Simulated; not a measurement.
A first try at a geometry optimisation of C4H6GeS, SMILES [GeH3][c]1cccs1, using the DFT code, driven from Python.

`run_opt.py`
```python
"""Relax the C4H6GeS molecule."""

import itertools

import dft as az
from ase.data import atomic_numbers, covalent_radii
import numpy as np

GEOMETRY = """
Ge    2.24660   -0.06270   -0.23580
C     0.33090    0.00500   -0.23150
C    -0.47220    0.19180    0.88240
C    -1.83930    0.12430    0.58880
C    -2.10950   -0.12960   -0.75040
S    -0.64600   -0.27270   -1.56830
H     2.77530    0.41340   -1.61270
H     2.70840   -1.51940    0.02250
H     2.79640    0.86180    0.88020
H    -0.08450    0.36640    1.87730
H    -2.61240    0.24940    1.33520
H    -3.09370   -0.22760   -1.18790
"""

molecule = az.Crystal.molecule()
for line in GEOMETRY.strip().splitlines():
    symbol, *xyz = line.split()
    molecule = molecule.atom(symbol, [float(v) for v in xyz])

calculation = (
    molecule.calculation()
    .basis(gaussian="def2-SVP")
    .functional("hf")
    .spin("collinear", total=4)
)
symbols = [site.symbol for site in molecule.cartesian_sites]
start = np.array([site.position_ang for site in molecule.cartesian_sites], dtype=float)
def progress(event):
    if event["event"] == "relax_step":
        row = event["data"]
        print(f"step {row['step']:3d}  E = {row['lagrangian_ev']:.6f} eV  largest force component {row['allowed_force_max_ev_ang']:.4f} eV/A")


data = calculation.relax(force_tolerance=0.02, max_steps=30).session().plan().execute(on_event=progress).report
end = np.array(data["positions_ang"])

print("reference energy %16.6f eV" % data["reference_energy_ev"])
print("total energy     %16.6f eV" % data["free_energy_ev"])
print("occupied orbitals outside the frozen core (up, down):", data["n_occupied"], " frozen:", data["n_frozen"], " virtual:", data["n_virtual"])

# pairs closer than 1.2 times the sum of covalent radii, before or after
radius = [covalent_radii[atomic_numbers[s]] for s in symbols]
span = lambda where, i, j: np.linalg.norm(where[i] - where[j])
bonded = [(i, j) for i, j in itertools.combinations(range(len(symbols)), 2) if min(span(start, i, j), span(end, i, j)) < 1.2 * (radius[i] + radius[j])]
print("pair        before    after (A)")
for i, j in bonded:
    print(f"{symbols[i]}{i}-{symbols[j]}{j}".ljust(10), f"{span(start, i, j):8.4f} {span(end, i, j):8.4f}")
```

Running `python run_opt.py` prints:
```text
step   1  E = -71485.871000 eV  largest force component 6.7360 eV/A
step   2  E = -71487.144692 eV  largest force component 1.8794 eV/A
step   3  E = -71487.350005 eV  largest force component 0.3526 eV/A
step   4  E = -71487.527466 eV  largest force component 0.7455 eV/A
step   5  E = -71487.543114 eV  largest force component 1.7363 eV/A
step   6  E = -71487.895165 eV  largest force component 1.5914 eV/A
step   7  E = -71488.028112 eV  largest force component 1.0885 eV/A
step   8  E = -71488.095690 eV  largest force component 0.3941 eV/A
step   9  E = -71488.117229 eV  largest force component 0.2465 eV/A
step  10  E = -71488.134719 eV  largest force component 0.2502 eV/A
step  11  E = -71488.141730 eV  largest force component 0.4100 eV/A
step  12  E = -71488.173861 eV  largest force component 0.1791 eV/A
step  13  E = -71488.188869 eV  largest force component 0.4831 eV/A
step  14  E = -71488.212099 eV  largest force component 0.6238 eV/A
step  15  E = -71488.255303 eV  largest force component 0.7159 eV/A
step  16  E = -71488.321822 eV  largest force component 0.2563 eV/A
step  17  E = -71488.412892 eV  largest force component 0.5054 eV/A
step  18  E = -71488.452624 eV  largest force component 2.0354 eV/A
step  19  E = -71488.513849 eV  largest force component 1.2264 eV/A
step  20  E = -71488.575871 eV  largest force component 0.3089 eV/A
step  21  E = -71488.578274 eV  largest force component 0.2421 eV/A
step  22  E = -71488.583043 eV  largest force component 0.0714 eV/A
step  23  E = -71488.584596 eV  largest force component 0.0165 eV/A
step  24  E = -71488.584903 eV  largest force component 0.0237 eV/A
step  25  E = -71488.585087 eV  largest force component 0.0176 eV/A
reference energy    -71488.585087 eV
total energy        -71488.585087 eV
occupied orbitals outside the frozen core (up, down): [41, 37]  frozen: 0  virtual: [95, 99]
pair        before    after (A)
Ge0-C1       1.9169   1.9434
Ge0-H6       1.5499   1.5320
Ge0-H7       1.5498   1.5367
Ge0-H8       1.5500   1.5343
C1-C2        1.3859   1.5030
C1-S5        1.6788   1.7828
C2-C3        1.3999   1.4883
C2-H9        1.0820   1.0900
C3-C4        1.3896   1.4952
C3-H10       1.0819   1.0881
C4-S5        1.6826   1.7784
C4-H11       1.0815   1.0835
```

No error stopped it. What is wrong with the input all the same?

The fault: the spin state is higher than the ground state's. The cap on steps that the faulty run carried goes too. The change:

```diff
--- before
+++ after
@@ -32,3 +32,2 @@
     .functional("hf")
-    .spin("collinear", total=4)
 )
@@ -42,3 +41,3 @@
 
-data = calculation.relax(force_tolerance=0.02, max_steps=30).session().plan().execute(on_event=progress).report
+data = calculation.relax(force_tolerance=0.02).session().plan().execute(on_event=progress).report
 end = np.array(data["positions_ang"])
```

The mended script runs so:

```console
$ python run_opt.py
step   1  E = -71493.170500 eV  largest force component 2.3206 eV/A
step   2  E = -71493.278930 eV  largest force component 1.0852 eV/A
step   3  E = -71493.318236 eV  largest force component 0.3234 eV/A
step   4  E = -71493.317903 eV  largest force component 0.3181 eV/A
step   5  E = -71493.330089 eV  largest force component 0.0930 eV/A
step   6  E = -71493.331527 eV  largest force component 0.1346 eV/A
step   7  E = -71493.334277 eV  largest force component 0.0763 eV/A
step   8  E = -71493.334789 eV  largest force component 0.0513 eV/A
step   9  E = -71493.335936 eV  largest force component 0.1214 eV/A
step  10  E = -71493.337279 eV  largest force component 0.0658 eV/A
step  11  E = -71493.338283 eV  largest force component 0.0201 eV/A
step  12  E = -71493.339009 eV  largest force component 0.0478 eV/A
step  13  E = -71493.339285 eV  largest force component 0.0348 eV/A
step  14  E = -71493.339415 eV  largest force component 0.0249 eV/A
step  15  E = -71493.339498 eV  largest force component 0.0200 eV/A
reference energy    -71493.339498 eV
total energy        -71493.339498 eV
occupied orbitals outside the frozen core (up, down): [39, 39]  frozen: 0  virtual: [97, 97]
pair        before    after (A)
Ge0-C1       1.9169   1.9507
Ge0-H6       1.5499   1.5334
Ge0-H7       1.5498   1.5335
Ge0-H8       1.5500   1.5323
C1-C2        1.3859   1.3592
C1-S5        1.6788   1.7323
C2-C3        1.3999   1.4340
C2-H9        1.0820   1.0818
C3-C4        1.3896   1.3510
C3-H10       1.0819   1.0809
C4-S5        1.6826   1.7191
C4-H11       1.0815   1.0793
```

Caveats:
- Total energies depend on the basis set; only differences at equal settings carry meaning.
- The end point is the stationary point reached from this start; no frequency run checks that it is a minimum, and the basis set is modest.
- Timing: 81 s on 1 thread of Arm Neoverse V2 (shared host), peak memory 0.45 GiB.
